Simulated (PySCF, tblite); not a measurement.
# C₇H₁₄B₂: geometry, infrared bands and NMR shifts

Wanted: the infrared bands and NMR shifts of C₇H₁₄B₂ (`B[C@@H]1[C@H]2CC[C@@H]1[C@H](B)C2`), by calculation.

The runs use tblite 0.8.0 and PySCF 2.14.0, with density-fitted response routines of our own; the level of theory stands in each step. All values are computed, except where a source is named. Atoms are numbered from 0 throughout.

## (1) Starting geometry

23 atoms, charge 0, multiplicity 1; geometry from: force field or distance geometry start.

Bonds of the start (Å): B0–C1 1.62, C1–C2 1.52, C2–C3 1.55, C3–C4 1.52, C4–C5 1.55, C5–C6 1.55, C6–B7 1.60, C6–C8 1.55, C5–C1 1.52, C8–C2 1.55, B0–H9 1.17, B0–H10 1.18, C1–H11 1.11, C2–H12 1.11, C3–H13 1.11, C3–H14 1.12, C4–H15 1.11, C4–H16 1.12, C5–H17 1.11, C6–H18 1.11, B7–H19 1.18, B7–H20 1.19, C8–H21 1.10, C8–H22 1.12.

## (2) Geometry optimisation with GFN2-xTB

What the job is given:

```
{"job": {"kind": "relax", "xc": "GFN2-xTB", "basis": "xTB"}, "charge": 0, "multiplicity": 1}
B      2.483800    -0.768300    -0.276600
C      1.347400     0.284100     0.210300
C      0.377700    -0.239000     1.263600
C     -0.515400     1.017600     1.460200
C     -0.573200     1.623700     0.065200
C      0.261600     0.633700    -0.788500
C     -0.496200    -0.706000    -0.948100
B     -1.954500    -0.590600    -1.588100
C     -0.465400    -1.284800     0.490600
H      3.198100    -0.471700    -1.154000
H      2.586800    -1.820100     0.246100
H      1.900200     1.178800     0.578900
H      0.823900    -0.617200     2.206500
H     -1.523400     0.751800     1.845800
H     -0.032000     1.721500     2.183200
H     -1.618600     1.740900    -0.289500
H     -0.090000     2.632000     0.058100
H      0.639900     1.058100    -1.740500
H      0.083100    -1.374800    -1.611400
H     -2.081100    -0.148700    -2.672900
H     -2.922800    -0.927000    -0.986100
H      0.039100    -2.266700     0.504700
H     -1.474000    -1.400100     0.952500
```

Started as:

```console
OMP_NUM_THREADS=1 python probes_run.py task.json out
```

One launch serves the whole session: the jobs run in the order shown.

The log of the run:

```text
step      E/eV     max force
  0    -668.81277    2.052
  1    -668.93626    0.543
  2    -668.96912    0.355
  3    -668.98875    0.315
  4    -668.99715    0.177
  5    -669.00151    0.163
  6    -669.00513    0.133
  7    -669.00832    0.150
  8    -669.01063    0.120
  9    -669.01192    0.070
 10    -669.01280    0.065
 11    -669.01375    0.063
 12    -669.01496    0.095
 13    -669.01632    0.101
 14    -669.01762    0.068
 15    -669.01887    0.079
 16    -669.02027    0.092
 17    -669.02180    0.110
 18    -669.02321    0.094
 19    -669.02427    0.068
 20    -669.02505    0.066
 21    -669.02574    0.066
 22    -669.02644    0.066
 23    -669.02719    0.061
 24    -669.02805    0.071
 25    -669.02895    0.100
 26    -669.02976    0.093
 27    -669.03042    0.061
 28    -669.03100    0.058
 29    -669.03155    0.058
 30    -669.03202    0.057
 31    -669.03238    0.041
 32    -669.03272    0.050
 33    -669.03311    0.067
 34    -669.03354    0.056
 35    -669.03395    0.051
 36    -669.03435    0.048
 37    -669.03491    0.069
 38    -669.03581    0.106
 39    -669.03706    0.114
 40    -669.03828    0.079
 41    -669.03919    0.068
 42    -669.03996    0.067
 43    -669.04057    0.100
 44    -669.04152    0.098
 45    -669.04246    0.060
 46    -669.04367    0.080
 47    -669.04422    0.071
 48    -669.04550    0.059
 49    -669.04611    0.051
 50    -669.04656    0.063
 51    -669.04708    0.058
 52    -669.04789    0.049
 53    -669.04833    0.034
 54    -669.04863    0.033
 55    -669.04887    0.035
 56    -669.04914    0.036
 57    -669.04940    0.034
 58    -669.04960    0.031
 59    -669.04974    0.032
 60    -669.04987    0.027
 61    -669.05002    0.020
 62    -669.05015    0.022
 63    -669.05025    0.018
 64    -669.05033    0.018
 65    -669.05038    0.015
 66    -669.05043    0.014
 67    -669.05048    0.012
 68    -669.05052    0.013
 69    -669.05055    0.013
 70    -669.05059    0.012
 71    -669.05063    0.011
 72    -669.05066    0.011
 73    -669.05070    0.011
 74    -669.05073    0.014
 75    -669.05078    0.014
 76    -669.05082    0.012
 77    -669.05085    0.011
 78    -669.05089    0.011
 79    -669.05091    0.010
 80    -669.05094    0.008
```

Hardware: 1 thread of Arm Neoverse V1, shared host.

Relaxation path: (not every step is listed)

```tsv
step	energy from step 0 (eV)	largest force (eV/Å)
0	0.0000	2.0519
1	-0.1235	0.5425
2	-0.1563	0.3552
3	-0.1760	0.3150
4	-0.1844	0.1767
5	-0.1887	0.1627
6	-0.1924	0.1329
7	-0.1956	0.1498
8	-0.1979	0.1204
14	-0.2048	0.0683
20	-0.2123	0.0658
26	-0.2170	0.0930
32	-0.2200	0.0503
38	-0.2230	0.1058
44	-0.2287	0.0975
50	-0.2338	0.0633
56	-0.2364	0.0362
62	-0.2374	0.0220
68	-0.2378	0.0126
74	-0.2380	0.0140
75	-0.2380	0.0141
76	-0.2381	0.0115
77	-0.2381	0.0110
78	-0.2381	0.0115
79	-0.2381	0.0104
80	-0.2382	0.0078
```

Close pairs (by a distance rule), those that changed most:

```tsv
bond	before (Å)	after (Å)	change (Å)
B0–C1	1.624	1.566	-0.058
C6–B7	1.597	1.568	-0.029
C3–H14	1.119	1.091	-0.027
C4–H16	1.118	1.092	-0.027
C8–H22	1.115	1.090	-0.025
C3–H13	1.111	1.090	-0.022
C2–C3	1.554	1.533	-0.022
C2–H12	1.110	1.089	-0.020
```

The end geometry stands in the next job.

## (3) Infrared spectrum with GFN2-xTB

What the job is given:

```
{"job": {"kind": "ir", "xc": "GFN2-xTB", "basis": "xTB"}, "charge": 0, "multiplicity": 1}
B      2.471849    -0.791134    -0.262164
C      1.364879     0.210448     0.211017
C      0.358765    -0.235447     1.284233
C     -0.490855     1.024403     1.482948
C     -0.558272     1.626017     0.064761
C      0.264361     0.638531    -0.771789
C     -0.554197    -0.660264    -0.915480
B     -1.948267    -0.559763    -1.625880
C     -0.481904    -1.257947     0.514185
H      2.850948    -0.771224    -1.369081
H      2.967450    -1.522906     0.504834
H      1.915682     1.094556     0.565044
H      0.784260    -0.627662     2.207153
H     -1.478968     0.786792     1.876568
H     -0.009339     1.710358     2.182093
H     -1.581533     1.703081    -0.303079
H     -0.112025     2.621852     0.037420
H      0.599538     1.046703    -1.723936
H      0.016947    -1.319826    -1.588947
H     -2.093816     0.185244    -2.516660
H     -2.830765    -1.262235    -1.314368
H      0.009563    -2.232316     0.511476
H     -1.469054    -1.380279     0.959730
```

The log of the run:

```text
mode    cm-1     km/mol
  1      90.0      0.16
  2     135.2      0.33
  3     156.1      0.73
  4     164.5      0.05
  5     224.6      0.57
  6     248.7      0.72
  7     310.4      0.41
  8     381.2      0.38
  9     426.9      0.66
 10     505.8      0.31
 11     532.4      1.88
 12     673.6      2.20
 13     716.3     12.80
 14     783.5     16.65
 15     800.6     25.55
 16     816.3     34.24
 17     828.0     29.35
 18     841.8     39.54
 19     854.1    129.86
 20     905.6     47.12
 21     907.9     12.41
 22     947.2     20.15
 23     970.3      8.02
 24     992.8     10.35
 25    1003.5      1.60
 26    1030.9      8.00
 27    1057.6      0.86
 28    1082.2      0.83
 29    1088.3      2.45
 30    1102.2      4.28
 31    1112.8      5.56
 32    1130.5     13.15
 33    1156.9      3.10
 34    1175.6      6.00
 35    1184.7     27.91
 36    1196.1     26.52
 37    1201.6     41.51
 38    1223.8     13.62
 39    1236.9      3.07
 40    1247.4     26.79
 41    1267.5      4.45
 42    1279.1     36.43
 43    1290.2      0.05
 44    1304.7      1.91
 45    1315.8      8.00
 46    1324.4     16.29
 47    1486.1      0.25
 48    1495.6      0.92
 49    1512.5      0.19
 50    2631.4    165.46
 51    2632.6     51.86
 52    2661.7     65.76
 53    2663.3    202.83
 54    2847.3     33.85
 55    2870.3     43.85
 56    2963.2      1.31
 57    2971.8     43.41
 58    2979.9     61.56
 59    2987.9     20.80
 60    2992.2     79.14
 61    2995.2     23.44
 62    2998.7    151.01
 63    3002.5     75.20
```

Hardware: 1 thread of Arm Neoverse V1, shared host.

The strongest bands and the atoms that carry them (share of the mass-weighted mode):

```tsv
cm⁻¹	km/mol	atoms
854	129.9	C5 14 %, B7 12 %, H20 11 %
2631	165.5	H19 33 %, H20 31 %, H9 16 %, H10 16 %
2662	65.8	H20 40 %, H19 38 %
2663	202.8	H10 39 %, H9 38 %
2980	61.6	H14 36 %, H16 35 %
2992	79.1	H12 29 %, H15 26 %, H17 16 %, H14 13 %
2999	151.0	H22 30 %, H17 26 %, H15 16 %
3002	75.2	H13 50 %, H15 21 %
```

## (4) NMR shieldings: PBE0/pcSseg-1

The job, as its differences from that of step 3:

```diff
@@ -1,2 +1,2 @@
-{"job": {"kind": "ir", "xc": "GFN2-xTB", "basis": "xTB"}, "charge": 0, "multiplicity": 1}
+{"job": {"kind": "nmr", "xc": "PBE0", "basis": "pcSseg-1"}, "charge": 0, "multiplicity": 1}
 B      2.471849    -0.791134    -0.262164
```

Level: GIAO PBE0/pcSseg-1 NMR shielding, non-relativistic, gas phase.

The log of the run:

```text
coarse grid: 18456 points
cycle   1  E = -324.2503709619  dE =  1.085e+00  |g| = 4.306e-01  |ddm| = 4.210e+00
cycle   2  E = -324.2272574852  dE =  2.311e-02  |g| = 5.497e-01  |ddm| = 9.807e-01
cycle   3  E = -324.3034433199  dE = -7.619e-02  |g| = 6.965e-02  |ddm| = 6.441e-01
cycle   4  E = -324.3044261291  dE = -9.828e-04  |g| = 2.051e-02  |ddm| = 9.327e-02
cycle   5  E = -324.3045137413  dE = -8.761e-05  |g| = 8.188e-03  |ddm| = 2.294e-02
cycle   6  E = -324.3045290657  dE = -1.532e-05  |g| = 9.312e-04  |ddm| = 7.503e-03
cycle   7  E = -324.3045292957  dE = -2.300e-07  |g| = 2.045e-04  |ddm| = 1.323e-03
final grid: 176080 points
cycle   8  E = -324.3586496453  dE = -8.571e-05  |g| = 1.014e-02  |ddm| = 5.401e-02
cycle   9  E = -324.3586267728  dE =  2.287e-05  |g| = 1.424e-02  |ddm| = 2.557e-02
cycle  10  E = -324.3586772475  dE = -5.047e-05  |g| = 9.983e-04  |ddm| = 1.527e-02
cycle  11  E = -324.3586774906  dE = -2.431e-07  |g| = 2.444e-04  |ddm| = 1.272e-03
cycle  12  E = -324.3586775034  dE = -1.281e-08  |g| = 8.912e-05  |ddm| = 2.714e-04
cycle  13  E = -324.3586775053  dE = -1.823e-09  |g| = 1.379e-05  |ddm| = 9.715e-05
cycle  14  E = -324.3586775053  dE = -5.332e-11  |g| = 2.827e-06  |ddm| = 2.136e-05
converged SCF energy = -324.3586775053

GIAO shielding tensors (ppm)
atom      isotropic    diamagn.    paramagn.     s11        s22        s33       span
  0 B        7.760     190.929    -183.169    -71.816    -31.685    126.779    198.595
  1 C      126.179     252.695    -126.515     94.784    126.166    157.588     62.805
  2 C      139.884     246.703    -106.819    123.076    135.725    160.852     37.776
  3 C      152.211     248.074     -95.863    138.278    145.975    172.379     34.101
  4 C      149.336     248.028     -98.693    133.049    141.470    173.488     40.439
  5 C      137.380     244.357    -106.976    121.822    128.145    162.173     40.351
  6 C      134.017     251.036    -117.019     96.989    138.100    166.961     69.971
  7 B        7.054     190.268    -183.213    -73.249    -28.872    123.284    196.534
  8 C      145.904     247.048    -101.144    130.153    140.121    167.439     37.286
  9 H       23.478      29.983      -6.505     14.884     26.514     29.036     14.152
 10 H       23.545      29.967      -6.422     14.998     26.470     29.165     14.167
 11 H       30.742      32.490      -1.748     26.359     28.810     37.057     10.698
 12 H       29.043      32.463      -3.419     24.896     26.134     36.101     11.205
 13 H       30.479      30.532      -0.053     26.820     27.617     37.000     10.180
 14 H       29.956      30.530      -0.573     25.018     27.370     37.481     12.463
 15 H       30.885      31.068      -0.183     26.921     28.582     37.151     10.230
 16 H       29.898      30.762      -0.864     24.796     27.678     37.220     12.424
 17 H       28.548      32.980      -4.432     24.713     26.006     34.925     10.212
 18 H       30.711      31.732      -1.021     24.614     30.121     37.397     12.783
 19 H       23.447      29.494      -6.047     14.383     26.586     29.372     14.989
 20 H       23.598      29.319      -5.721     15.234     26.527     29.034     13.801
 21 H       29.848      31.297      -1.450     25.828     27.116     36.600     10.772
 22 H       30.030      31.451      -1.421     26.134     27.173     36.785     10.651
```

Wall time 65 s (1 thread of Arm Neoverse V1, shared host); peak memory 1 GiB.

The references, computed at this level on geometries of the same kind, shield at (ppm): 1H TMS 31.72, 13C TMS 186.9, 11B BF3·OEt2 100.1. Their shielding less the atom's gives the shift. The references are single molecules in the gas phase. Atoms listed in one row are averaged.

```tsv
atoms	environment	σ (ppm)	δ (ppm)	δ scaled to CDCl3
C1	sp3 CH bonded to B	126.2	60.7	57.4
C6	sp3 CH bonded to B	134.0	52.9	49.7
C5	sp3 CH in a ring	137.4	49.5	46.4
C2	sp3 CH in a ring	139.9	47.0	44.0
C8	sp3 CH2 in a ring	145.9	41.0	38.1
C4	sp3 CH2 in a ring	149.3	37.6	34.8
C3	sp3 CH2 in a ring	152.2	34.7	32.0
H9, H10	hydrogen on a boron bonded to C	23.51	8.21	–
H19, H20	hydrogen on a boron bonded to C	23.52	8.19	–
H17	hydrogen on an sp3 CH in a ring	28.55	3.17	3.09
H12	hydrogen on an sp3 CH in a ring	29.04	2.67	2.63
H21	hydrogen on an sp3 CH2 in a ring	29.85	1.87	1.87
H16	hydrogen on an sp3 CH2 in a ring	29.90	1.82	1.82
H14	hydrogen on an sp3 CH2 in a ring	29.96	1.76	1.77
H22	hydrogen on an sp3 CH2 in a ring	30.03	1.69	1.70
H13	hydrogen on an sp3 CH2 in a ring	30.48	1.24	1.27
H18	hydrogen on an sp3 CH bonded to B	30.71	1.01	1.05
H11	hydrogen on an sp3 CH bonded to B	30.74	0.98	1.02
H15	hydrogen on an sp3 CH2 in a ring	30.88	0.83	0.89
B7	boron bonded to C, 2 H	7.1	93.0	–
B0	boron bonded to C, 2 H	7.8	92.3	–
```

The scaled column applies a straight-line fit of computed shieldings to shifts measured in CDCl3 (root-mean-square error 0.16 ppm for H, 1.9 ppm for C).

Charges from the same density, by scheme (e):

```tsv
atoms	Mulliken	IAO	Hirshfeld	ESP fit
B0	0.25	0.06	0.16	0.30
C1	-0.34	-0.26	-0.10	-0.16
C2	-0.28	-0.10	-0.03	0.12
C3	-0.13	-0.27	-0.07	-0.25
C4	-0.12	-0.26	-0.07	-0.13
C5	-0.24	-0.09	-0.03	0.01
C6	-0.43	-0.26	-0.09	0.02
B7	0.24	0.06	0.16	0.30
C8	-0.07	-0.26	-0.07	-0.39
```

Mayer bond orders: B0–C1 0.98, C1–C2 0.95, C2–C3 1.01, C3–C4 1.01, C4–C5 1.01, C5–C6 0.99, C6–B7 0.98, C6–C8 0.99, C5–C1 0.95, C8–C2 1.02.

Ring of atoms C1, C2, C3, C4, C5: NICS(0) -7.8, NICS(1) -6.5, NICS(1)zz -8.5 ppm (means of both faces; NICS(1) differs between them: -8.6 and -4.4).

The two faces differ (NICS(1)zz -12.2 and -4.8 ppm).

Ring of atoms C1, C2, C5, C6, C8: NICS(0) -9.2, NICS(1) -6.6, NICS(1)zz -7.0 ppm (means of both faces; NICS(1) differs between them: -8.1 and -5.2).

The two faces differ (NICS(1)zz -10.6 and -3.4 ppm).

The fields below are evaluated on a grid from the run's orbitals.

Frontier orbitals at PBE0/pcSseg-1, with the share of their density that lies nearest to each atom:

```tsv
orbital	energy (eV)	lies on
HOMO	-8.09	C1, C5, C6 about 11 % each; B7 8 %; C2 7 %
LUMO	-1.68	B0, B7 about 24 % each; 4 H atoms about 7 % each
```

ELF in a plane through or near 6 of the atoms.

Values, 10 rows by 14 columns:
```
0.00 0.00 0.00 0.00 0.00 0.00 0.00 0.00 0.00 0.00 0.00 0.00 0.00 0.00
0.00 0.00 0.00 0.00 0.00 0.00 0.00 0.00 0.00 0.00 0.00 0.00 0.00 0.00
0.00 0.00 0.00 0.00 0.00 0.01 0.05 0.01 0.02 0.01 0.00 0.00 0.00 0.00
0.00 0.00 0.00 0.02 0.42 0.10 0.04 0.69 0.52 0.92 0.51 0.00 0.00 0.00
0.00 0.00 0.00 0.27 0.98 0.98 0.21 0.86 0.65 0.98 0.26 0.00 0.00 0.00
0.00 0.00 0.01 0.05 0.48 0.56 0.88 0.73 0.30 0.06 0.67 0.63 0.01 0.00
0.00 0.00 0.06 0.61 0.90 0.53 0.03 0.17 0.17 0.69 1.00 0.99 0.13 0.00
0.00 0.00 0.03 0.87 1.00 0.93 0.01 0.60 0.12 0.07 0.62 0.33 0.00 0.00
0.00 0.00 0.00 0.03 0.15 0.03 0.00 0.00 0.00 0.00 0.00 0.00 0.00 0.00
0.00 0.00 0.00 0.00 0.00 0.00 0.00 0.00 0.00 0.00 0.00 0.00 0.00 0.00
```
The map spans 11.4 Å across and 10.6 Å up, centred on the molecule. Atoms in the plane (x, y in Å): C4 (0.7, 1.3), C5 (0.1, -0.1), H9 (-2.3, -1.9), H11 (-1.9, 0.9), H15 (1.8, 1.2), H19 (2.8, -1.3).

On the surface of density 0.002 e/bohr³ the electrostatic potential runs from -0.32 to 1.50 V.

## (5) Summary of results

| quantity | value |
| --- | --- |
| strongest single infrared mode (GFN2-xTB) | 2663 cm⁻¹, 203 km/mol |
| zero-point energy (GFN2-xTB) | 121.4 kcal/mol |
| 13C shifts against TMS (PBE0/pcSseg-1) | 60.7, 52.9, 49.5, 47.0, 41.0, 37.6, 34.7 ppm |
| 1H shifts against TMS (PBE0/pcSseg-1, means over atoms taken as alike) | 8.21, 8.19, 3.17, 2.67, 1.87, 1.82, 1.76, 1.69, 1.24, 1.01, 0.98, 0.83 ppm |
| 11B shifts against BF3·OEt2 (PBE0/pcSseg-1) | 93.0, 92.3 ppm |
| surface potential, least and greatest | -0.32 V and 1.50 V |

In words: The optimisation took 80 steps and gained 0.238 eV; among the close pairs (by a distance rule), B0–C1 changed most, from 1.624 to 1.566 Å. No mode is imaginary among the 63: a minimum at this level. GFN2-xTB is a fitted tight-binding method: band positions and strengths are rough. Its intensities can rank the bands wrongly. By nearest atom (PBE0/pcSseg-1), the HOMO sits on C1, C5, C6 about 11 % each; B7 8 % and the LUMO on B0, B7 about 24 % each; 4 H atoms about 7 % each.
